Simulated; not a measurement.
# Bi2PO6: what a guessed cell relaxes into

Where does this trial cell of Bi2PO6 go when cell and atoms are let free?

Computed with an electronic-structure code (DFT PBE, scalar-relativistic, plane waves, PAW, unless a step's input says otherwise).

## Step 1: The starting structure

Symmetry: Fm-3m, No. 225, cubic system. The conventional cell has a = 7.943 Å, b = 7.943 Å, c = 7.943 Å, α = 90.00°, β = 90.00°, γ = 90.00°. Around Bi (site symmetry -43m) lie 12 O at 2.81 Å. P (site symmetry m-3m) has 6 O at 1.91 Å as nearest neighbours. O (site symmetry 4mm) is surrounded by 1 P at 1.91 Å.

As a file:

```
CELL_PARAMETERS angstrom
0.00000 3.97127 3.97127
3.97127 0.00000 3.97127
3.97127 3.97127 0.00000
ATOMIC_POSITIONS crystal
Bi 0.25000 0.25000 0.25000
Bi 0.75000 0.75000 0.75000
P 0.00000 0.00000 0.00000
O 0.76000 0.24000 0.24000
O 0.24000 0.76000 0.24000
O 0.24000 0.76000 0.76000
O 0.76000 0.24000 0.76000
O 0.24000 0.24000 0.76000
O 0.76000 0.76000 0.24000
```

A structure generator made this guess: species swapped into a database cell of Cs2PbCl6 (Fm-3m, No. 225), with Bi on the Cs sites, P on the Pb sites and O on the Cl sites. Lengths come from tabulated atomic sizes and are only a guess.

## Step 2: Probe: one point on a coarse mesh

input.yaml reads:

```yaml
crystal:
  lattice:
    - [0.0, 3.97126653, 3.97126653]
    - [3.97126653, 0.0, 3.97126653]
    - [3.97126653, 3.97126653, 0.0]
  atoms:
    - { symbol: Bi, position: [0.25, 0.25, 0.25] }
    - { symbol: Bi, position: [0.75, 0.75, 0.75] }
    - { symbol: P, position: [0.0, 0.0, 0.0] }
    - { symbol: O, position: [0.76000001, 0.23999999, 0.23999999] }
    - { symbol: O, position: [0.23999999, 0.76000001, 0.23999999] }
    - { symbol: O, position: [0.23999999, 0.76000001, 0.76000001] }
    - { symbol: O, position: [0.76000001, 0.23999999, 0.76000001] }
    - { symbol: O, position: [0.23999999, 0.23999999, 0.76000001] }
    - { symbol: O, position: [0.76000001, 0.76000001, 0.23999999] }
basis:
  ecutwfc: 420
kpoints:
  mp_grid: { grid: [4, 4, 4] }
hamiltonian:
  xc: pbe
scf:
  occupations: { method: gaussian, width: 0.1 }
  lower_state_search: "off"
output:
  forces: true
  stress: true
  eigenvalues: true
```

Run with:

```console
$ dft run input.yaml --threads 1 --pin off --max-ram 2048MiB --backend cpu --events-out ev --progress --plain --runs-dir out
```

What it wrote, cut to the lines that bear on the results:

```text
Warning: RAYON_NUM_THREADS=1 ignored (pool sized by the plan → 1); use --threads N
[...]
Pseudopotentials: kind: paw
Pseudopotential: Bi, paw, valence charge 15, recommended cutoff 420 eV (normal), Bi.paw
Pseudopotential: P, paw, valence charge 5, recommended cutoff 420 eV (normal), P.paw
Pseudopotential: O, paw, valence charge 6, recommended cutoff 420 eV (normal), O.paw
Functional definition: PBE
[...]
Crystal: 9 atoms, lattice volume = 125.261 Å³
Basis set: ecut = 420 eV, 2445 PW (Γ), exchange–correlation on 80×80×80 points (8 copies of the dense FFT grid, shifted against one another)
Bands: 45, of which v1, the nominal top of the filled ones, is band 36 counted from 1 (35 counted from 0)
Symmetry: 48 space group operations
Space group: Fm-3m (ITA 225), of the structure as read, at distance tolerance 5.0e-5 Å
k-points: 8 of 64
[...]
SCF iter   1: F=—  HF=-28946.673129 eV  |F-HF|=—  |Δ(HF+E_count)|=         —  Δρ=4.06e-3  dr2=5.85e-3  ethr=1.77e-3  ⟨swp⟩=11.9  Hψ=1731  notcnv=0
[...]
SCF iter   6: F=-28946.671100 eV  HF=-28946.671099 eV  |F-HF|=1.86e-8  |Δ(HF+E_count)|=   5.90e-8  Δρ=4.94e-6  dr2=1.83e-8  ethr=1.41e-10  ⟨swp⟩=9.0  Hψ=1745  notcnv=0
[...]
SCF converged after 6 iterations
Free energy (F): -28946.671100 eV
[...]
E sigma→0 (E₀):  -28946.650572 eV
Entropy (-TS):   -0.041056 eV (-4.562 meV/atom)
Fermi energy:    7.598749 eV
[...]
--- Forces (eV/Å), atoms counted from 1 ---
  atom   1  Bi    -0.00000000     0.00000000     0.00000000
  atom   2  Bi     0.00000000     0.00000000     0.00000000
  atom   3  P     -0.00000000    -0.00000000     0.00000000
  atom   4  O     -3.05442476    -0.00000000     0.00000000
  atom   5  O      0.00000000    -3.05442476     0.00000000
  atom   6  O      3.05442476     0.00000000    -0.00000000
  atom   7  O     -0.00000000     3.05442476     0.00000000
  atom   8  O     -0.00000000     0.00000000    -3.05442476
[...]
--- Stress (GPa, compression-positive) ---
      -24.527287      -0.000000       0.000000
       -0.000000     -24.527287       0.000000
       -0.000000      -0.000000     -24.527287
  P = ⅓ Tr σ = -24.5273 GPa (-245.273 kbar)
--- Band table (eV; the first three rows and the last of 8) ---
[...]
```

It took 3.1 s on 1 thread of Arm Neoverse V1, shared host; peak memory 0.38 GiB.

From the probe: pressure -24.5 GPa, largest force 3.05 eV/Å, gap on this mesh none (metal). A cheap, loose relaxation comes first.

## Step 3: Coarse relaxation

input.yaml: that of step 2 with these lines changed.

```diff
@@ -28 +28,6 @@
   eigenvalues: true
+relax:
+  adjacent_minimum: "off"
+  f_tol: 0.04
+  max_steps: 70
+  cell: { stress_tol: 0.4 }
```

Run with:

```console
$ dft run input.yaml --threads 1 --pin off --max-ram 2048MiB --backend cpu --events-out ev --progress --plain --runs-dir out
```

What it wrote:

```text
Warning: RAYON_NUM_THREADS=1 ignored (pool sized by the plan → 1); use --threads N
Engine: dft, aarch64-unknown-linux-gnu
[... 5 set-up lines as earlier in the session ...]
  parameter kappa = 0.804
  parameter beta = 0.06672455060314922
  exchange = pbe_x(kappa = kappa, mu = beta*pi^2/3)
  correlation = pbe_c(beta = beta)
Crystal: 9 atoms, lattice volume = 125.261 Å³
Basis set: ecut = 420 eV, 2445 PW (Γ), exchange–correlation on 80×80×80 points (8 copies of the dense FFT grid, shifted against one another)
Bands: 45, of which v1, the nominal top of the filled ones, is band 36 counted from 1 (35 counted from 0)
[... 2 set-up lines as earlier in the session ...]
k-points: 8 of 64
Non-local potential: Bi, projectors of the file, l = 0: 2, l = 1: 2, l = 2: 2, l = 3: 2
Non-local potential: P, projectors of the file, l = 0: 2, l = 1: 2, l = 2: 2
Non-local potential: O, projectors of the file, l = 0: 2, l = 1: 2, l = 2: 1
PAW form: soft (Blöchl's): semilocal exchange-correlation on the pseudo side does not see the compensation charge
PAW one-centre angular grid: Bi, 590 points (default); XC on 64 Gauss nodes
PAW one-centre angular grid: P, 110 points (default); XC on 64 Gauss nodes
PAW one-centre angular grid: O, 110 points (default); XC on 64 Gauss nodes
Initial density: superposition of atomic densities (neutral atoms: chi_scale 0, normalization atom), corrected by the library's trained network
Initial wavefunctions: pseudopotential atomic-orbital guess
Functional: x = pbe(κ = 0.804, μ = 0.2195149727645171), c = pbe(β = 0.06672455060314922)
SCF iter   1: F=—  HF=-28946.673128 eV  |F-HF|=—  |Δ(HF+E_count)|=         —  Δρ=4.06e-3  dr2=5.85e-3  ethr=1.77e-3  ⟨swp⟩=11.9  Hψ=1731  notcnv=0
preconditioner: auto → LDOS  [metal: Δε(μ)=0.037 eV  Ē_g=15.664 eV  σ=0.100 eV  W_gap=0.20  n_scr=26 (ndim 8)  ℏωp=28.0 eV  f_vac=0.014  D(μ)=8.23/eV (n_scr^D=64)  β→1.0]
SCF iter   2: F=—  HF=-28946.671432 eV  |F-HF|=—  |Δ(HF+E_count)|=   1.70e-3  Δρ=1.14e-3  dr2=1.21e-3  ethr=8.25e-6  ⟨swp⟩=2.6  Hψ=758  notcnv=0  defer=1
SCF iter   3: F=—  HF=-28946.671193 eV  |F-HF|=—  |Δ(HF+E_count)|=   2.39e-4  Δρ=4.19e-4  dr2=2.43e-4  ethr=1.71e-6  ⟨swp⟩=2.0  Hψ=638  notcnv=0  defer=1
SCF iter   4: F=—  HF=-28946.671136 eV  |F-HF|=—  |Δ(HF+E_count)|=   5.64e-5  Δρ=7.04e-5  dr2=5.32e-6  ethr=3.43e-7  ⟨swp⟩=2.6  Hψ=646  notcnv=0  defer=1
SCF iter   5: F=—  HF=-28946.671099 eV  |F-HF|=—  |Δ(HF+E_count)|=   3.69e-5  Δρ=2.44e-5  dr2=7.62e-7  ethr=7.49e-9  ⟨swp⟩=2.0  Hψ=643  notcnv=0  defer=1
SCF iter   6: F=-28946.671099 eV  HF=-28946.671099 eV  |F-HF|=1.86e-8  |Δ(HF+E_count)|=   5.53e-8  Δρ=4.95e-6  dr2=1.85e-8  ethr=1.41e-10  ⟨swp⟩=9.1  Hψ=1722  notcnv=0
SCF 1 converged in 6 iterations: F = -28946.671099 eV  dr2 = 1.85e-8
relax step   1: F+E_penalty+E_count = -28946.67109950 eV  Δ(F+E_penalty+E_count) = +0.000e0 eV  max|allowed force component| = 3.054e0 eV/Å  Δτ_max = 0.0000 Å  P = -24.527 GPa  Ω = 125.261 Å³  (6 SCF iters, dr2 threshold 1.00e-7 eV, accepted)
Crystal: 9 atoms, lattice volume = 107.862 Å³
Basis set: ecut = 420 eV, 2085 PW (Γ), exchange–correlation on 80×80×80 points (8 copies of the dense FFT grid, shifted against one another)
Initial density: handed on by an earlier stage of this run
Initial wavefunctions: those handed on with the density
iter 1 solved again at ethr=3.12e-4 eV; its pass at ethr=3.10e-3 eV (dr2=2.21e-1 eV) is discarded
SCF iter   1: F=—  HF=-28948.935430 eV  |F-HF|=—  |Δ(HF+E_count)|=         —  Δρ=1.63e-2  dr2=2.16e-1  ethr=3.12e-4  ⟨swp⟩=1.6  Hψ=2037  notcnv=0
preconditioner: auto → Kerker (q_TF=auto, 2.545 Å⁻¹)  [metal: Δε(μ)=0.027 eV  Ē_g=16.978 eV  σ=0.100 eV  W_gap=0.15  n_scr=26 (ndim 8)  ℏωp=30.1 eV  f_vac=0.008  D(μ)=7.95/eV (n_scr^D=88)]
SCF iter   2: F=—  HF=-28948.890577 eV  |F-HF|=—  |Δ(HF+E_count)|=   4.49e-2  Δρ=7.38e-3  dr2=4.72e-2  ethr=3.05e-4  ⟨swp⟩=2.4  Hψ=576  notcnv=0
SCF iter   3: F=—  HF=-28948.882925 eV  |F-HF|=—  |Δ(HF+E_count)|=   7.65e-3  Δρ=1.89e-3  dr2=3.37e-3  ethr=6.65e-5  ⟨swp⟩=2.6  Hψ=585  notcnv=0
SCF iter   4: F=—  HF=-28948.883547 eV  |F-HF|=—  |Δ(HF+E_count)|=   6.22e-4  Δρ=3.15e-4  dr2=1.87e-4  ethr=4.74e-6  ⟨swp⟩=2.1  Hψ=643  notcnv=0
SCF iter   5: F=—  HF=-28948.883649 eV  |F-HF|=—  |Δ(HF+E_count)|=   1.01e-4  Δρ=9.85e-5  dr2=2.28e-5  ethr=2.64e-7  ⟨swp⟩=2.0  Hψ=518  notcnv=0
SCF iter   6: F=—  HF=-28948.883656 eV  |F-HF|=—  |Δ(HF+E_count)|=   7.33e-6  Δρ=3.57e-5  dr2=2.74e-6  ethr=3.22e-8  ⟨swp⟩=2.0  Hψ=504  notcnv=0
SCF iter   7: F=-28948.883657 eV  HF=-28948.883657 eV  |F-HF|=3.92e-8  |Δ(HF+E_count)|=   7.86e-7  Δρ=1.01e-5  dr2=1.33e-7  ethr=1.27e-9  ⟨swp⟩=8.4  Hψ=1617  notcnv=0
SCF 2 converged in 7 iterations: F = -28948.883657 eV  dr2 = 1.33e-7
relax step   2: F+E_penalty+E_count = -28948.88365681 eV  Δ(F+E_penalty+E_count) = -2.213e0 eV  max|allowed force component| = 2.377e0 eV/Å  Δτ_max = 0.0073 Å  P = -10.691 GPa  Ω = 107.862 Å³  energy of the carried Pulay correction = +7.368e-2 eV  (7 SCF iters, dr2 threshold 9.00e-7 eV, accepted)
Crystal: 9 atoms, lattice volume = 105.120 Å³
iter 1 solved again at ethr=1.63e-3 eV; its pass at ethr=3.10e-3 eV (dr2=1.16e0 eV) is discarded
SCF iter   1: F=—  HF=-28948.933126 eV  |F-HF|=—  |Δ(HF+E_count)|=         —  Δρ=3.93e-2  dr2=1.15e0  ethr=1.63e-3  ⟨swp⟩=1.4  Hψ=1867  notcnv=0
preconditioner: auto → LDOS  [metal: Δε(μ)=0.024 eV  Ē_g=18.173 eV  σ=0.100 eV  W_gap=0.14  n_scr=26 (ndim 8)  ℏωp=30.5 eV  f_vac=0.030  D(μ)=8.11/eV (n_scr^D=88)  β→1.0]
SCF iter   2: F=—  HF=-28948.657839 eV  |F-HF|=—  |Δ(HF+E_count)|=   2.75e-1  Δρ=1.34e-2  dr2=1.12e-1  ethr=1.63e-3  ⟨swp⟩=3.6  Hψ=712  notcnv=0
SCF iter   3: F=—  HF=-28948.657328 eV  |F-HF|=—  |Δ(HF+E_count)|=   5.11e-4  Δρ=1.58e-3  dr2=1.98e-3  ethr=1.57e-4  ⟨swp⟩=2.0  Hψ=609  notcnv=0  defer=21
SCF iter   4: F=—  HF=-28948.658082 eV  |F-HF|=—  |Δ(HF+E_count)|=   7.54e-4  Δρ=3.25e-4  dr2=7.38e-5  ethr=2.78e-6  ⟨swp⟩=2.0  Hψ=498  notcnv=0  defer=21
SCF iter   5: F=—  HF=-28948.658141 eV  |F-HF|=—  |Δ(HF+E_count)|=   5.91e-5  Δρ=7.42e-5  dr2=3.84e-6  ethr=1.04e-7  ⟨swp⟩=2.0  Hψ=615  notcnv=0  defer=21
SCF iter   6: F=-28948.658143 eV  HF=-28948.658143 eV  |F-HF|=3.25e-8  |Δ(HF+E_count)|=   1.85e-6  Δρ=1.01e-5  dr2=4.56e-8  ethr=1.27e-9  ⟨swp⟩=12.6  Hψ=1837  notcnv=0
SCF 3 converged in 6 iterations: F = -28948.658143 eV  dr2 = 4.56e-8
relax step   3: F+E_penalty+E_count = -28948.65814315 eV  Δ(F+E_penalty+E_count) = +2.255e-1 eV  max|allowed force component| = 3.852e0 eV/Å  Δτ_max = 0.1932 Å  P = +15.462 GPa  Ω = 105.120 Å³  energy of the carried Pulay correction = +8.632e-2 eV  (6 SCF iters, dr2 threshold 9.00e-7 eV, rejected (line search))
[... 11 lines left out ...]
relax step   4: F+E_penalty+E_count = -28949.61945963 eV  Δ(F+E_penalty+E_count) = -7.358e-1 eV  max|allowed force component| = 7.017e-1 eV/Å  Δτ_max = 0.0706 Å  P = -2.944 GPa  Ω = 105.957 Å³  energy of the carried Pulay correction = +8.243e-2 eV  (7 SCF iters, accepted)
[... 10 lines left out ...]
relax step   5: F+E_penalty+E_count = -28949.61910776 eV  Δ(F+E_penalty+E_count) = +3.519e-4 eV  max|allowed force component| = 9.416e-2 eV/Å  Δτ_max = 0.0338 Å  P = -3.842 GPa  Ω = 108.916 Å³  energy of the carried Pulay correction = +6.891e-2 eV  (5 SCF iters, dr2 threshold 9.00e-7 eV, accepted)
[... 9 lines left out ...]
relax step   6: F+E_penalty+E_count = -28949.67289508 eV  Δ(F+E_penalty+E_count) = -5.379e-2 eV  max|allowed force component| = 9.483e-2 eV/Å  Δτ_max = 0.0089 Å  P = +0.927 GPa  Ω = 105.137 Å³  energy of the carried Pulay correction = +8.624e-2 eV  (5 SCF iters, dr2 threshold 9.00e-7 eV, accepted)
[... 8 lines left out ...]
relax step   7: F+E_penalty+E_count = -28949.67243695 eV  Δ(F+E_penalty+E_count) = +4.581e-4 eV  max|allowed force component| = 2.832e-4 eV/Å  Δτ_max = 0.0013 Å  P = +0.018 GPa  Ω = 105.602 Å³  energy of the carried Pulay correction = +8.407e-2 eV  (4 SCF iters, dr2 threshold 9.00e-7 eV, accepted)
[... 11 lines left out ...]
relax step   8: F+E_penalty+E_count = -28949.63841040 eV  Δ(F+E_penalty+E_count) = +3.403e-2 eV  max|allowed force component| = 4.641e-3 eV/Å  Δτ_max = 0.0000 Å  P = -0.696 GPa  Ω = 105.602 Å³  stress off target by 6.96e-1 GPa  SCF on the basis re-selected at this cell (its energy is not comparable with the rows above)  (6 SCF iters)
[... 9 lines left out ...]
relax step   9: F+E_penalty+E_count = -28949.64204424 eV  Δ(F+E_penalty+E_count) = -3.634e-3 eV  max|allowed force component| = 2.145e-4 eV/Å  Δτ_max = 0.0021 Å  P = +0.023 GPa  Ω = 105.036 Å³  energy of the carried Pulay correction = +2.464e-3 eV  (4 SCF iters, dr2 threshold 9.00e-7 eV, accepted)
iter 1 solved again at ethr=2.54e-7 eV; its pass at ethr=3.10e-3 eV (dr2=1.81e-4 eV) is discarded
SCF iter   1: F=—  HF=-28949.639829 eV  |F-HF|=—  |Δ(HF+E_count)|=         —  Δρ=4.29e-5  dr2=3.02e-7  ethr=2.54e-7  ⟨swp⟩=4.0  Hψ=2875  notcnv=0
preconditioner: auto → LDOS  [metal: Δε(μ)=0.025 eV  Ē_g=17.722 eV  σ=0.100 eV  W_gap=0.14  n_scr=26 (ndim 8)  ℏωp=30.5 eV  f_vac=0.016  D(μ)=7.54/eV (n_scr^D=64)  β→1.0]
SCF iter   2: F=—  HF=-28949.639821 eV  |F-HF|=—  |Δ(HF+E_count)|=   7.53e-6  Δρ=1.47e-5  dr2=1.64e-7  ethr=4.26e-10  ⟨swp⟩=2.9  Hψ=712  notcnv=0
SCF iter   3: F=—  HF=-28949.639821 eV  |F-HF|=—  |Δ(HF+E_count)|=   5.16e-8  Δρ=3.32e-6  dr2=7.19e-9  ethr=2.31e-10  ⟨swp⟩=2.0  Hψ=650  notcnv=0
SCF iter   4: F=-28949.639821 eV  HF=-28949.639821 eV  |F-HF|=3.64e-11  |Δ(HF+E_count)|=  8.48e-10  Δρ=7.56e-7  dr2=3.17e-10  ethr=8.11e-12  ⟨swp⟩=9.4  Hψ=1605  notcnv=0
SCF 10 converged in 4 iterations: F = -28949.639821 eV  dr2 = 3.17e-10
relax step  10: F+E_penalty+E_count = -28949.63982122 eV  Δ(F+E_penalty+E_count) = +2.223e-3 eV  max|allowed force component| = 1.102e-4 eV/Å  Δτ_max = 0.0000 Å  P = -0.007 GPa  Ω = 105.036 Å³  stress off target by 7.45e-3 GPa  SCF on the basis re-selected at this cell (its energy is not comparable with the rows above)  (4 SCF iters)
basis re-selected at this cell: Δ(F+E_penalty+E_count) = +2.223e-3 eV, ΔP = -0.030 GPa vs the last step (what re-selecting the basis moved, of the pressure what is left beyond the Pulay correction that the steps carried, after the strain that the cell walked since its last selection, with what the two solves' SCF thresholds leave and, on support functions, any second-order correction that the steps lacked; it is no measure of the basis error at this ecutwfc). This SCF's stress stands 7.45e-3 GPa from its target on what of the cell is left free (relax.cell.stress_tol is 4.00e-1 GPa) and its largest allowed force component is 1.10e-4 eV/Å (relax.f_tol is 4.00e-2 eV/Å): within both
SCF converged after 4 iterations
Free energy (F): -28949.639821 eV
Harris-Foulkes:  -28949.639821 eV  (|F-HF|=3.64e-11)
Internal energy: -28949.602118 eV  (E = F + TS)
E sigma→0 (E₀):  -28949.620970 eV
Entropy (-TS):   -0.037703 eV (-4.189 meV/atom)
Fermi energy:    10.232726 eV
--- Per-component energies (eV) ---
  E_band       = -69.409295
  E_kinetic    = 1734.890648
  E_local      = -4300.879405  (includes V_loc(G=0)·N_el)
  E_nonlocal   = 1446.225084
  E_hartree    = 1382.447053
  E_xc         = -813.434687
  E_vxc        = -922.527199  (∫ρ·V_xc dr)
  E_paw        = -22840.863632  (= ΣΔE_a)
  E_vpaw       = -792.025890  (= ΣTr[D̂ρ^β])
  E_aug_tail   = 0.013619  (compensation charges beyond the density's cutoff)
  E_ewald      = -5558.000798
  E_smearing   = -0.037703  (= −TS)
  E_closure    = 0.000000  (closes the sum)
  Σ components = -28949.639821   (vs F -28949.639821, Δ=0.00e0)
--- Forces (eV/Å), atoms counted from 1 ---
  atom   1  Bi    -0.00000000    -0.00000000    -0.00000000
  atom   2  Bi     0.00000000     0.00000000     0.00000000
  atom   3  P      0.00000000     0.00000000    -0.00000000
  atom   4  O      0.00011017     0.00000000     0.00000000
  atom   5  O      0.00000000     0.00011017    -0.00000000
  atom   6  O     -0.00011017    -0.00000000    -0.00000000
  atom   7  O     -0.00000000    -0.00011017    -0.00000000
  atom   8  O      0.00000000     0.00000000     0.00011017
  atom   9  O     -0.00000000    -0.00000000    -0.00011017
  max |Σ_I F_I| component: 2.88e-17 eV/Å
--- Stress (GPa, compression-positive) ---
       -0.007454       0.000000       0.000000
       -0.000000      -0.007454      -0.000000
        0.000000      -0.000000      -0.007454
  P = ⅓ Tr σ = -0.0075 GPa (-0.075 kbar)
--- Band table (eV; the first three rows and the last of 8) ---
  k-point 0: bands = ["-12.0936", "-12.0936", "-12.0936", "-12.0922", "-12.0922", "-11.9752", "-11.9752", "-11.9752", "-11.9559", "-11.9559", "-10.6391", "-7.2694", "-7.2694", "-7.2694", "-6.0026", "-6.0026", "-0.0666", "1.7917", "3.6848", "4.2743", "4.2743", "4.2743", "4.4261", "4.4261", "4.4261", "8.8995", "8.8995", "8.8995", "8.9015", "8.9015", "8.9015", "8.9152", "8.9152", "10.4108", "10.4108", "10.4108", "16.0612", "16.0612", "16.0612", "16.8935", "16.8935", "16.8935", "17.2642", "20.2831", "20.2831"]
  k-point 1: bands = ["-12.0943", "-12.0754", "-12.0754", "-12.0652", "-12.0652", "-11.9867", "-11.9845", "-11.9845", "-11.9734", "-11.9734", "-10.4562", "-7.5812", "-7.2873", "-7.2873", "-6.0835", "-6.0835", "0.1559", "1.0466", "3.1421", "4.6673", "4.6673", "4.7524", "4.8431", "4.8431", "6.1070", "8.1613", "8.1613", "8.6256", "8.6256", "9.0356", "9.0706", "9.1134", "9.1134", "10.1690", "10.1690", "10.2410", "14.9569", "15.1757", "15.9345", "15.9345", "16.3260", "16.3260", "17.9739", "21.2899", "21.5243"]
  k-point 2: bands = ["-12.0860", "-12.0396", "-12.0396", "-12.0232", "-12.0232", "-12.0097", "-12.0097", "-12.0072", "-12.0072", "-12.0072", "-10.2321", "-7.9279", "-7.3037", "-7.3037", "-6.1646", "-6.1646", "0.0933", "0.9503", "3.0413", "4.4669", "5.3109", "5.3109", "5.3280", "5.3280", "7.2765", "7.2765", "8.1436", "8.1934", "8.1934", "9.2213", "9.3158", "9.3158", "9.5512", "9.9349", "9.9349", "10.0192", "13.2167", "13.6844", "15.7374", "15.7374", "16.0201", "16.0201", "18.8555", "20.6885", "23.1652"]
  k-point 7: bands = ["-12.1234", "-12.0454", "-12.0454", "-12.0393", "-12.0062", "-12.0062", "-11.9926", "-11.9926", "-11.9897", "-11.9853", "-10.1011", "-7.6315", "-7.6315", "-7.5811", "-6.2608", "-6.1246", "0.4912", "0.4912", "2.6883", "5.1045", "5.3658", "5.3658", "6.4670", "6.6116", "6.6116", "7.1188", "7.4796", "8.4368", "8.4368", "8.6063", "8.8716", "8.9874", "9.7336", "9.7336", "9.9376", "9.9376", "13.6096", "14.2714", "14.7546", "15.1809", "15.4276", "15.4276", "19.2979", "21.8434", "22.7329"]
--- Relaxed structure (8 steps of the walk, 7 accepted, 2 SCFs on fresh bases) ---
  F+E_penalty+E_count = -28949.63982122 eV   max|allowed force component| = 1.102e-4 eV/Å   (the final SCF, on the basis selected at the relaxed cell)
  cell:  # Å, volume = 105.0365 Å³
    - [1.592303700246305e-34, 3.7448695371445697, 3.7448695371445697]
    - [3.7448695371445697, 5.222756393751546e-34, 3.7448695371445697]
    - [3.7448695371445697, 3.7448695371445697, 1.9744566627470404e-34]
  atoms:
    - { symbol: Bi, position: [0.25000000000000006, 0.25000000000000006, 0.25000000000000006] }
    - { symbol: Bi, position: [0.7500000000000001, 0.7500000000000001, 0.7500000000000001] }
    - { symbol: P, position: [-4.732202564207002e-19, -1.577400854735652e-19, 1.3347238001609447e-19] }
    - { symbol: O, position: [0.7725065195608802, 0.2274934804391197, 0.22749348043911977] }
    - { symbol: O, position: [0.2274934804391197, 0.7725065195608802, 0.22749348043911977] }
    - { symbol: O, position: [0.22749348043911977, 0.7725065195608802, 0.7725065195608802] }
    - { symbol: O, position: [0.7725065195608802, 0.22749348043911977, 0.7725065195608802] }
    - { symbol: O, position: [0.22749348043911968, 0.22749348043911968, 0.7725065195608803] }
    - { symbol: O, position: [0.7725065195608802, 0.7725065195608802, 0.22749348043911977] }
```

Run time: 33 s. Hardware: 1 thread of Arm Neoverse V1, shared host; peak memory 0.4 GiB.

Step by step:

| step | E - E(step 1) (eV/cell) | largest force component (eV/Å) | pressure (GPa) | volume (Å³) |
| --- | --- | --- | --- | --- |
| 1 | 0.0000 | 3.0544 | -24.53 | 125.26 |
| 2 | -2.2126 | 2.3774 | -10.69 | 107.86 |
| 3 | -1.9870 | 3.8520 | 15.46 | 105.12 |
| 4 | -2.9484 | 0.7017 | -2.94 | 105.96 |
| 5 | -2.9480 | 0.0942 | -3.84 | 108.92 |
| 6 | -3.0018 | 0.0948 | 0.93 | 105.14 |
| 7 | -3.0013 | 0.0003 | 0.02 | 105.60 |
| 8 | -2.9673 | 0.0046 | -0.70 | 105.60 |
| 9 | -2.9709 | 0.0002 | 0.02 | 105.04 |
| 10 | -2.9687 | 0.0001 | -0.01 | 105.04 |

Step 1 is the start. Steps 8, 10 each repeat the geometry before them on a plane-wave basis chosen anew, so the energy can jump there without any move. Step 3 was tried and not accepted.

Lengths and angles in the start's conventional setting:

|  | before | after | change |
| --- | --- | --- | --- |
| a (Å) | 7.943 | 7.490 | -5.7 % |
| b (Å) | 7.943 | 7.490 | -5.7 % |
| c (Å) | 7.943 | 7.490 | -5.7 % |
| volume (Å³/atom) | 13.92 | 11.67 | -16.1 % |
| shortest distance (Å) | 1.906 | 1.704 | -10.6 % |
| space group (0.01 Å) | Fm-3m | Fm-3m | same |

The run keeps the 48 symmetry operations of the start, so it could not have lowered the symmetry.

[end of part 1 of 2]
